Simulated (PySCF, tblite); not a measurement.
# C2H8BF3P2: geometry, infrared bands and NMR shifts

Wanted: the infrared bands and NMR shifts of C2H8BF3P2 (`C[P@@H+](CP)[B-](F)(F)F`), by calculation.

Computed with tblite 0.8.0 and PySCF 2.14.0, with density-fitted response routines of our own, on a single molecule in the gas phase. Atoms are numbered from 0 throughout.

## 1. The molecule as given

16 atoms, charge 0, multiplicity 1; geometry from: force field or distance geometry start.

Bonds of the start (Å): C0–P1 1.81, P1–C2 1.80, C2–P3 1.80, P1–B4 1.89, B4–F5 1.43, B4–F6 1.46, B4–F7 1.44, C0–H8 1.12, C0–H9 1.10, C0–H10 1.11, P1–H11 1.41, C2–H12 1.11, C2–H13 1.12, P3–H14 1.44, P3–H15 1.43.

## 2. Relaxing the molecule with GFN2-xTB

What the job is given:

```
{"job": {"kind": "relax", "xc": "GFN2-xTB", "basis": "xTB"}, "charge": 0, "multiplicity": 1}
C     -1.308800     1.372000     0.431100
P     -0.467700     0.177200    -0.644800
C      1.311200     0.450000    -0.736200
P      2.278100    -0.009200     0.706700
B     -0.944700    -1.556000    -0.062600
F     -1.027100    -1.585300     1.368300
F     -2.279500    -1.831400    -0.579500
F     -0.047000    -2.586500    -0.526400
H     -1.930000     0.798400     1.167600
H     -0.552600     1.976500     0.963300
H     -1.968400     1.973300    -0.228400
H     -0.988000     0.327900    -1.943200
H      1.691900    -0.102700    -1.614800
H      1.462600     1.544700    -0.933700
H      1.716800     0.275700     1.997300
H      3.045600    -1.215700     0.623700
```

Launch:

```console
OMP_NUM_THREADS=1 python probes_run.py task.json out
```

This one command runs all jobs of the session in turn.

The runs that follow: Vibrational analysis with GFN2-xTB; Chemical shifts: PBE0/pcSseg-1.

**Question.** After this job, these run on its result: GFN2-xTB harmonic vibrations, gas phase; GIAO PBE0/pcSseg-1 NMR shielding, non-relativistic, gas phase. Predict these results of the whole session: strongest single infrared mode (GFN2-xTB); zero-point energy (GFN2-xTB); 13C shifts against TMS (PBE0/pcSseg-1); 1H shifts against TMS (PBE0/pcSseg-1); 31P shifts against H3PO4 (PBE0/pcSseg-1); 11B shifts against BF3·OEt2 (PBE0/pcSseg-1); 19F shifts against CFCl3 (PBE0/pcSseg-1); surface potential, least and greatest.

The runs gave:

| quantity | value |
| --- | --- |
| strongest single infrared mode (GFN2-xTB) | 510 cm⁻¹, 412 km/mol |
| zero-point energy (GFN2-xTB) | 63.8 kcal/mol |
| 13C shifts against TMS (PBE0/pcSseg-1) | 9.1, 3.0 ppm |
| 1H shifts against TMS (PBE0/pcSseg-1) | 4.63, 3.18, 1.65, 1.46, 1.30 ppm |
| 31P shifts against H3PO4 (PBE0/pcSseg-1) | -81.3, -193.8 ppm |
| 11B shifts against BF3·OEt2 (PBE0/pcSseg-1) | -1.2 ppm |
| 19F shifts against CFCl3 (PBE0/pcSseg-1) | -132.7 ppm |
| surface potential, least and greatest | -1.47 V and 1.64 V |

In words: Over 147 steps the energy fell by 2.183 eV; of the bonded pairs, P1–B4 changed most, 1.890 to 2.115 Å. No mode is imaginary among the 42: a minimum at this level. The strongest single mode, at 510 cm⁻¹, moves mainly B4. GFN2-xTB is a fitted tight-binding method: band positions and strengths are rough. Its intensities can rank the bands wrongly. At PBE0/pcSseg-1: Shielding is most anisotropic at P3 (span 116 ppm, paramagnetic term -454 ppm).

Run time: one of the runs behind this, the PBE0/pcSseg-1 NMR shielding run (16 atoms in its input), took 55 s of wall time on one thread (processor not recorded).
